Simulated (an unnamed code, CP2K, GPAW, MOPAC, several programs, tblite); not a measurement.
# What cheap methods get right for BaMg2Sb2, part 2 of 2

BaMg2Sb2 is computed with 9 methods of unlike cost, up to r2SCAN.

Several programs; a static lattice, no spin polarisation.

## Step 5: PBE/SZV (small basis, CP2K 2026.2)

The input, run.inp:

```
&GLOBAL
 PROJECT run
 RUN_TYPE ENERGY_FORCE
 PRINT_LEVEL LOW
&END GLOBAL
&FORCE_EVAL
 METHOD QS
 STRESS_TENSOR ANALYTICAL
 &DFT
  BASIS_SET_FILE_NAME BASIS_MOLOPT
  POTENTIAL_FILE_NAME GTH_POTENTIALS
  &QS
   EXTRAPOLATION USE_GUESS
  &END QS
  &MGRID
   CUTOFF 700
   REL_CUTOFF 50
  &END MGRID
  &XC
   &XC_FUNCTIONAL PBE
   &END XC_FUNCTIONAL
  &END XC
  &KPOINTS
   SCHEME MONKHORST-PACK 5 5 3
   SYMMETRY F
   FULL_GRID F
  &END KPOINTS
  &SCF
   ADDED_MOS 11
   EPS_SCF 1e-6
   MAX_SCF 80
   &DIAGONALIZATION
   &END DIAGONALIZATION
   &MIXING
    METHOD BROYDEN_MIXING
    ALPHA 0.3
   &END MIXING
   &SMEAR
    METHOD FERMI_DIRAC
    ELECTRONIC_TEMPERATURE [K] 232
   &END SMEAR
   &PRINT
    &ITERATION_INFO
    &END ITERATION_INFO
   &END PRINT
  &END SCF
  &PRINT
   &BAND_STRUCTURE
    FILE_NAME bands.bs
    ADDED_MOS 6
    &KPOINT_SET
     UNITS B_VECTOR
     SPECIAL_POINT 0.00000000 0.00000000 0.00000000
     NPOINTS 0
    &END KPOINT_SET
    &KPOINT_SET
     UNITS B_VECTOR
     SPECIAL_POINT 0.50000000 0.00000000 0.00000000
     NPOINTS 0
    &END KPOINT_SET
    &KPOINT_SET
     UNITS B_VECTOR
     SPECIAL_POINT 0.33333333 0.33333333 0.00000000
     NPOINTS 0
    &END KPOINT_SET
    &KPOINT_SET
     UNITS B_VECTOR
     SPECIAL_POINT 0.00000000 0.00000000 0.50000000
     NPOINTS 0
    &END KPOINT_SET
    &KPOINT_SET
     UNITS B_VECTOR
     SPECIAL_POINT 0.50000000 0.00000000 0.50000000
     NPOINTS 0
    &END KPOINT_SET
    &KPOINT_SET
     UNITS B_VECTOR
     SPECIAL_POINT 0.33333333 0.33333333 0.50000000
     NPOINTS 0
    &END KPOINT_SET
    &KPOINT_SET
     UNITS B_VECTOR
     SPECIAL_POINT 0.00000000 0.50000000 0.00000000
     NPOINTS 0
    &END KPOINT_SET
    &KPOINT_SET
     UNITS B_VECTOR
     SPECIAL_POINT 0.00000000 0.00000000 0.05000000
     NPOINTS 0
    &END KPOINT_SET
    &KPOINT_SET
     UNITS B_VECTOR
     SPECIAL_POINT 0.25000000 0.00000000 0.00000000
     NPOINTS 0
    &END KPOINT_SET
    &KPOINT_SET
     UNITS B_VECTOR
     SPECIAL_POINT 0.00000000 0.25000000 0.00000000
     NPOINTS 0
    &END KPOINT_SET
    &KPOINT_SET
     UNITS B_VECTOR
     SPECIAL_POINT 0.00000000 0.00000000 0.25000000
     NPOINTS 0
    &END KPOINT_SET
    &KPOINT_SET
     UNITS B_VECTOR
     SPECIAL_POINT 0.25000000 0.25000000 0.00000000
     NPOINTS 0
    &END KPOINT_SET
    &KPOINT_SET
     UNITS B_VECTOR
     SPECIAL_POINT 0.25000000 0.00000000 0.25000000
     NPOINTS 0
    &END KPOINT_SET
    &KPOINT_SET
     UNITS B_VECTOR
     SPECIAL_POINT 0.00000000 0.25000000 0.25000000
     NPOINTS 0
    &END KPOINT_SET
    &KPOINT_SET
     UNITS B_VECTOR
     SPECIAL_POINT 0.25000000 0.25000000 0.25000000
     NPOINTS 0
    &END KPOINT_SET
   &END BAND_STRUCTURE
  &END PRINT
 &END DFT
 &SUBSYS
  &CELL
   A 4.79093524 0.00000000 0.00000000
   B -2.39546762 4.14907162 0.00000000
   C 0.00000000 -0.00000000 8.19082973
  &END CELL
  &COORD
   SCALED
   Ba -0.00000000 -0.00000000 0.00000000
   Mg 0.33333333 0.66666667 0.62322328
   Mg 0.66666667 0.33333333 0.37677672
   Sb 0.33333333 0.66666667 0.26932465
   Sb 0.66666667 0.33333333 0.73067535
  &END COORD
  &KIND Ba
   BASIS_SET SZV-MOLOPT-SR-GTH
   POTENTIAL GTH-PBE
  &END KIND
  &KIND Mg
   BASIS_SET SZV-MOLOPT-SR-GTH
   POTENTIAL GTH-PBE
  &END KIND
  &KIND Sb
   BASIS_SET SZV-MOLOPT-SR-GTH
   POTENTIAL GTH-PBE
  &END KIND
 &END SUBSYS
 &PRINT
  &STRESS_TENSOR
  &END STRESS_TENSOR
  &FORCES
  &END FORCES
 &END PRINT
&END FORCE_EVAL
```

Command:

```bash
> cp2k.psmp -i run.inp
```

Output (excerpt; [...] marks lines left out):

```text
[...]
 CP2K| version string:                                       CP2K version 2026.2
[...]
                             - Atoms:                                          5
[...]
                             - Spherical basis functions:                     23
[...]
 Number of electrons:                                                         40
[...]
     1 NoMix/Diag. 0.30E+00     1.42699933      -163.3508551497 -1.63E+02
[...]
    14 Broy./Diag. 0.30E+00     0.00000009      -162.7543533719  4.09E-09
  *** SCF run converged in    14 steps ***
[...]
  Overlap energy of the core charge distribution:               0.00000000000000
  Self energy of the core charge distribution:               -368.83952495609293
  Core Hamiltonian energy:                                    103.09440273680872
  Hartree energy:                                             127.06254200368480
  Exchange-correlation energy:                                -24.07174991983578
  Electronic entropic energy:                                  -0.00002323632639
  Fermi energy:                                                 0.26409882726358
  Total energy:                                              -162.75435337185496
  Total energy (extrapolated to T->0):                       -162.75434175369176
[...]
 ENERGY| Total FORCE_EVAL ( QS ) energy [hartree]           -162.754353402099184
 FORCES| Atomic forces [hartree/bohr]
 FORCES|   Atom     x               y               z               |f|
 FORCES|      1 -9.95226689E-12 -3.94725018E-09 -9.10085643E-08   9.10941253E-08
 FORCES|      2 -1.29964028E-03  7.50337854E-04 -2.39505867E-03   2.82637184E-03
 FORCES|      3  1.29964026E-03 -7.50336901E-04  2.39505564E-03   2.82636901E-03
 FORCES|      4  5.51170126E-05 -3.17098567E-05  4.27971092E-03   4.28018328E-03
 FORCES|      5 -5.51170002E-05  3.17128598E-05 -4.27961683E-03   4.28008923E-03
 FORCES| Sum    -1.54844214E-11  8.62083381E-12  4.75842482E-11
 FORCES| Total atomic force                                       5.07774237E-11
[...]
```

Gap 0.09 eV; pressure 3.4 GPa.

Further single points at scaled volumes (the reference cell, shape and fractional coordinates held; logs not shown):

```csv
volume (Å³/atom),"energy (meV/atom, from the lowest)"
28.66,177.5
30.61,89.4
32.56,41.4
34.52,11.0
36.47,0.0
```

The lowest point lies at the end of the range, so no fit is made.

## Step 6: GLLB-SC (model potential, GPAW 26.7.0)

GLLB-SC adds a derivative discontinuity to the Kohn-Sham gap; it has no energy to relax with.

The input, run.py:

```python
import json
from ase import Atoms
from gpaw import GPAW, PW, FermiDirac

atoms = Atoms(['Ba', 'Mg', 'Mg', 'Sb', 'Sb'],
              cell=[[4.79093524, 0.0, 0.0], [-2.39546762, 4.14907162, 0.0], [0.0, 0.0, 8.19082973]],
              scaled_positions=[[0.0, 0.0, 0.0], [0.333333333, 0.666666667, 0.62322328], [0.666666667, 0.333333333, 0.37677672], [0.333333333, 0.666666667, 0.269324651], [0.666666667, 0.333333333, 0.730675349]],
              pbc=True)
calc = GPAW(mode=PW(400), xc='GLLBSC', kpts={'size': (6, 6, 2), 'gamma': True},
            occupations=FermiDirac(0.02), maxiter=100, legacy_gpaw=True, txt='gpaw.txt')
atoms.calc = calc
res = {'energy': atoms.get_potential_energy(force_consistent=True)}
res['electrons'] = calc.get_number_of_electrons()
res['k'] = calc.get_ibz_k_points().tolist()
res['levels'] = [calc.get_eigenvalues(kpt=i).tolist() for i in range(len(res['k']))]
points = [[0.0, 0.0, 0.0], [0.5, 0.0, 0.0], [0.333333, 0.333333, 0.0], [0.0, 0.0, 0.5], [0.5, 0.0, 0.5], [0.333333, 0.333333, 0.5], [0.0, 0.5, 0.0], [0.0, 0.0, 0.05]]
bands = calc.fixed_density(kpts=points, symmetry='off', nbands=round(res['electrons']) // 2 + 6, convergence={'bands': -2}, txt='bands.txt')
res['points'] = [bands.get_eigenvalues(kpt=i).tolist() for i in range(len(points))]
homo, lumo = bands.get_homo_lumo()
potential = calc.hamiltonian.xc.response.calculate_discontinuity_potential(homo, lumo)
res['discontinuity'] = bands.hamiltonian.xc.response.calculate_discontinuity(potential)
json.dump(res, open('results.json', 'w'))
print('free energy (eV):', round(res['energy'], 5))
```

Command:

```bash
> python run.py
```

Output (excerpt; [...] marks lines left out):

```text
[...]
  mode: {ecut: 400.0,
[...]
    cutoffs:
[...]
  Cutoff energy: 400.000 eV
[...]
  Total Charge: 0.000000
[...]
Number of atoms: 5
[...]
Number of bands in calculation: 39
Number of valence electrons: 60
[...]
iter:   1   -21.894294
[...]
iter:  15   -19.461300c  -7.53c -4.76c
Converged after 15 iterations.
Dipole moment: (-0.000000, 0.000000, -0.000000) |e|*Ang
Energy contributions relative to reference atoms: (reference = -584474.138136)
Kinetic:        +45.899040
Potential:      -37.976734
External:        +0.000000
XC:             -27.403260
Entropy (-ST):   -0.000000
Local:           +0.019655
SIC:             +0.000000
--------------------------
Free energy:    -19.461300
Extrapolated:   -19.461300
GLLBSC response reference energy: 4.23436 eV (from HOMO)
[...]
 Kpt  Band  Eigenvalues  Occupancy
  0    28      4.23380    2.00000
  0    29      4.23381    2.00000
  0    30      6.20087    0.00000
  0    31      6.26719    0.00000
  1    28      3.74338    2.00000
  1    29      3.74338    2.00000
  1    30      6.17569    0.00000
  1    31      6.93809    0.00000
Fermi level: 5.01406
Gap: 1.184 eV
Transition (v -> c):
  (s=0, k=0, n=29, [0.00, 0.00, 0.00]) -> (s=0, k=6, n=30, [0.00, 0.50, 0.00])
Direct/indirect transitions are different
Direct gap: 1.967 eV
Transition at: (s=0, k=0, n=29, [0.00, 0.00, 0.00])
free energy (eV): -19.4613
```

Kohn-Sham gap 1.18 eV; with the derivative discontinuity of 0.64 eV the gap is 1.82 eV.

## Step 7: PBE (plane waves, the unnamed code)

The input, input.yaml:

```yaml
crystal:
  lattice:
    - [4.7909352385, 0.0, 0.0]
    - [-2.3954676192, 4.1490716244, 0.0]
    - [0.0, 0.0, 8.1908297343]
  atoms:
    - { symbol: Ba, position: [0.0, 0.0, 0.0] }
    - { symbol: Mg, position: [0.3333333333, 0.6666666667, 0.6232232799] }
    - { symbol: Mg, position: [0.6666666667, 0.3333333333, 0.3767767201] }
    - { symbol: Sb, position: [0.3333333333, 0.6666666667, 0.2693246507] }
    - { symbol: Sb, position: [0.6666666667, 0.3333333333, 0.7306753493] }
kpoints:
  mp_grid: { grid: [6, 6, 4] }
  band_path:
    path:
      - [0.0, 0.0, 0.0]
      - [0.5, 0.0, 0.0]
      - [0.3333333333, 0.3333333333, 0.0]
      - [0.0, 0.0, 0.5]
      - [0.5, 0.0, 0.5]
      - [0.3333333333, 0.3333333333, 0.5]
      - [0.0, 0.5, 0.0]
      - [0.0, 0.0, 0.05]
    npoints: 1
hamiltonian:
  xc: pbe
scf:
  occupations: { method: fixed }
  n_extra_bands: 5
output:
  forces: true
  stress: true
  eigenvalues: true
```

Command:

```bash
> dft run input.yaml --threads 2 --pin off --max-ram 3686MiB --backend cpu --events-out ev --progress --plain --runs-dir out
```

Output (excerpt; [...] marks lines left out):

```text
Warning: RAYON_NUM_THREADS=2 ignored (pool sized by the plan → 2); use --threads N
scf.n_extra_bands = 5 over 30 filled bands (N_el = 60.0): the run solves 35 bands
[...]
Pseudopotentials: kind: paw
Pseudopotential: Ba, paw, valence charge 10, recommended cutoff 420 eV (normal), Ba.paw
Pseudopotential: Mg, paw, valence charge 10, recommended cutoff 420 eV (normal), Mg.paw
Pseudopotential: Sb, paw, valence charge 15, recommended cutoff 420 eV (normal), Sb.paw
Functional definition: PBE
[...]
Crystal: 5 atoms, lattice volume = 162.817 Å³
Basis set: ecut = 420 eV, 3135 PW (Γ), exchange–correlation on 72×72×120 points (8 copies of the dense FFT grid, shifted against one another)
Bands: 35, of which v1, the nominal top of the filled ones, is band 30 counted from 1 (29 counted from 0)
Symmetry: 12 space group operations
Space group: P-3m1 (ITA 164), of the structure as read, at distance tolerance 5.5e-5 Å
[...]
SCF iter   7: F=-22770.069408 eV  HF=-22770.069408 eV  |F-HF|=8.36e-8  |Δ(HF+E_count)|=   4.79e-7  Δρ=5.41e-6  dr2=7.01e-8  ethr=1.67e-10  ⟨swp⟩=12.8  Hψ=6437  notcnv=0
[...]
NSCF: frozen V_eff on 8 k-points
SCF converged after 7 iterations
Free energy (F): -22770.069408 eV
[...]
E sigma→0 (E₀):  -22770.069408 eV
Fermi energy:    6.769493 eV
[...]
--- Forces (eV/Å), atoms counted from 1 ---
  atom   1  Ba    -0.00000000     0.00000000     0.00000000
  atom   2  Mg     0.00000000    -0.00000000     0.02253098
  atom   3  Mg     0.00000000     0.00000000    -0.02253098
  atom   4  Sb     0.00000000    -0.00000000    -0.11163032
  atom   5  Sb     0.00000000     0.00000000     0.11163032
[...]
--- Stress (GPa, compression-positive) ---
        0.436386       0.000000      -0.000000
        0.000000       0.436386      -0.000000
       -0.000000      -0.000000       0.374753
  P = ⅓ Tr σ = 0.4158 GPa (4.158 kbar)
--- Band table (eV; the first three rows and the last of 24) ---
[...]
```

Wall time 5.3 s (2 threads of Arm Neoverse V1, shared host); peak memory 0.47 GiB.

Gap 0.88 eV; pressure 0.4 GPa.

An earlier relaxation at this level, not shown, gives 32.87 Å³ an atom.

Further single points at scaled volumes (its own cell, shape and fractional coordinates held; logs not shown):

```csv
volume (Å³/atom),"energy (meV/atom, from the lowest)"
30.90,15.3
31.88,3.6
32.87,0.0
33.86,3.3
34.84,12.5
```

A third-order Birch-Murnaghan fit gives V₀ = 32.87 Å³ an atom and B₀ = 37 GPa, with shape and fractional coordinates held.

## Step 8: r2SCAN (plane waves, the unnamed code)

Edit input.yaml of step 7 so:

```diff
@@ -25,3 +25,3 @@
 hamiltonian:
-  xc: pbe
+  xc: r2scan
 scf:
```

Command:

```bash
> dft run input.yaml --threads 2 --pin off --max-ram 3686MiB --backend cpu --events-out ev --progress --plain --runs-dir out
```

Output (excerpt; [...] marks lines left out):

```text
Warning: RAYON_NUM_THREADS=2 ignored (pool sized by the plan → 2); use --threads N
scf.n_extra_bands = 5 over 30 filled bands (N_el = 60.0): the run solves 35 bands
[...]
[... 1 set-up line as earlier in the session ...]
Pseudopotential: Ba, paw, valence charge 10, recommended cutoff 500 eV (meta_gga), Ba.paw
Pseudopotential: Mg, paw, valence charge 10, recommended cutoff 500 eV (meta_gga), Mg.paw
Pseudopotential: Sb, paw, valence charge 15, recommended cutoff 500 eV (meta_gga), Sb.paw
Functional definition: r2SCAN
[...]
Crystal: 5 atoms, lattice volume = 162.817 Å³
Basis set: ecut = 500 eV, 4103 PW (Γ), exchange–correlation on 144×144×240 points (64 copies of the dense FFT grid, shifted against one another)
Bands: 35, of which v1, the nominal top of the filled ones, is band 30 counted from 1 (29 counted from 0)
[... 1 set-up line as earlier in the session ...]
[...]
SCF iter   7: F=-22820.361869 eV  HF=-22820.361869 eV  |F-HF|=4.00e-10  |Δ(HF+E_count)|=   1.96e-7  Δρ=4.07e-6  dr2=3.14e-8  dr2_τ=1.69e-9  ethr=1.67e-10  ⟨swp⟩=13.7  Hψ=5356  notcnv=0
[...]
NSCF: frozen V_eff on 8 k-points
SCF converged after 7 iterations
Free energy (F): -22820.361869 eV
[...]
E sigma→0 (E₀):  -22820.361869 eV
Fermi energy:    6.614080 eV
[...]
--- Forces (eV/Å), atoms counted from 1 ---
  atom   1  Ba     0.00000000     0.00000000     0.00000000
  atom   2  Mg     0.00000000    -0.00000000     0.00085496
  atom   3  Mg     0.00000000     0.00000000    -0.00085496
  atom   4  Sb     0.00000000    -0.00000000    -0.00005711
  atom   5  Sb     0.00000000     0.00000000     0.00005711
[...]
--- Stress (GPa, compression-positive) ---
       -0.002774       0.000000      -0.000000
        0.000000      -0.002774      -0.000000
       -0.000000      -0.000000       0.004754
  P = ⅓ Tr σ = -0.0003 GPa (-0.003 kbar)
--- Band table (eV; the first three rows and the last of 24) ---
[...]
```

Wall time 11 s (2 threads of Arm Neoverse V1, shared host); peak memory 0.8 GiB.

Gap 1.20 eV; pressure 0.0 GPa.

An earlier relaxation at this level, not shown, gives 32.56 Å³ an atom.

Further single points at scaled volumes (its own cell, shape and fractional coordinates held; logs not shown):

```csv
volume (Å³/atom),"energy (meV/atom, from the lowest)"
30.61,16.5
31.59,3.9
32.56,0.0
33.54,3.5
34.52,13.5
```

A third-order Birch-Murnaghan fit gives V₀ = 32.56 Å³ an atom and B₀ = 41 GPa, with shape and fractional coordinates held.

## Step 9: GFN1-xTB (tblite): no result

The input, run.py:

```python
import json
from ase import Atoms
from ase.build import make_supercell
from ase.units import Bohr, GPa, Hartree
from tblite.interface import Calculator

atoms = Atoms(['Ba', 'Mg', 'Mg', 'Sb', 'Sb'],
              cell=[[4.79093524, 0.0, 0.0], [-2.39546762, 4.14907162, 0.0], [0.0, 0.0, 8.19082973]],
              scaled_positions=[[0.0, 0.0, 0.0], [0.333333333, 0.666666667, 0.62322328], [0.666666667, 0.333333333, 0.37677672], [0.333333333, 0.666666667, 0.269324651], [0.666666667, 0.333333333, 0.730675349]],
              pbc=True)
cluster = make_supercell(atoms, [[2, 0, 0], [0, 2, 0], [0, 0, 1]])
calc = Calculator('GFN1-xTB', cluster.numbers, cluster.positions / Bohr, lattice=cluster.cell[:] / Bohr, periodic=cluster.pbc)
calc.set('temperature', 0.02 / Hartree)
calc.set('max-iter', 150)
res = calc.singlepoint()
levels = res.get('orbital-energies') * Hartree
nv = round(res.get('orbital-occupations').sum() / 2)
cells = len(cluster) // len(atoms)
out = {'energy_per_cell': res.get('energy') * Hartree / cells, 'homo': levels[nv - 1], 'lumo': levels[nv],
       'stress': (-res.get('virial') * Hartree / cluster.get_volume() / GPa).tolist(), 'charges': res.get('charges')[:len(atoms)].tolist(), 'electrons': 2 * nv / cells}
json.dump(out, open('results.json', 'w'))
for key, value in out.items():
    print(key, value)
```

Command:

```bash
> python run.py
```

Output:

```text
[... start of the log left out ...]
------------------------------------------------------------
  cycle        total energy    energy error   density error
------------------------------------------------------------
      1    -0.1039321225190   0.0000000E+00   0.0000000E+00
------------------------------------------------------------

tblite.exceptions.TBLiteRuntimeError: (sygvd) failed to solve eigenvalue problem. info=43
```

The program failed.

## Step 10: All methods side by side

Run the same way but not shown above: GFN2-xTB (tblite), coarse PBE.

Gap and time are those of the single point on the reference cell; the volume comes from each method's relaxation, or else from its energy curve; the modulus is at fixed shape. Times are rough (shared host). GLLB-SC's gap includes its derivative discontinuity.

```csv
method,kind,gap (eV),volume (Å³/atom),B₀ (GPa),atoms computed,CPU time
PM6,semi-empirical,–,–,–,20,–
PM7,semi-empirical,–,–,–,20,–
GFN2-xTB (tblite),tight binding,3.51,–,–,20,–
PBE/DZVP,small basis,1.00,33.82,30,5,–
PBE/SZV,small basis,0.09,–,–,5,–
coarse PBE,low cutoff and mesh,0.84,–,–,5,2.2 s
GLLB-SC,model potential,1.82,–,–,5,–
PBE,plane waves,0.88,32.87,37,5,10 s
r2SCAN,plane waves,1.20,32.56,41,5,21 s
```

## Step 11: Outcome

What follows sums up all 2 parts.

| quantity | value |
| --- | --- |
| r2SCAN | gap 1.20 eV, 32.56 Å³/atom, B₀ 41 GPa |
| gap: nearest and farthest of the other methods | PBE/DZVP (-0.20 eV), GFN2-xTB (tblite) (+2.31 eV) |

**Reading.** Among the 5 methods compared for the gap (full PBE left aside), PBE/DZVP is nearest to r2SCAN and GFN2-xTB (tblite) farthest. A minimal basis or a coarse cutoff and mesh shifts results by its own error, so closeness to r2SCAN can be chance. Cluster runs see only the k-points that fold onto the zone centre, so their gaps can miss the band edges. GLLB-SC is compared with its derivative discontinuity added. PM7, PM6 ended in an unphysical state and are left out of the comparison. No volume is given for GFN2-xTB (tblite), PBE/SZV, coarse PBE, which can hide a larger miss. r2SCAN is a yardstick, not the truth: it usually gives gaps below the measured ones. Spin-orbit coupling is left out throughout.
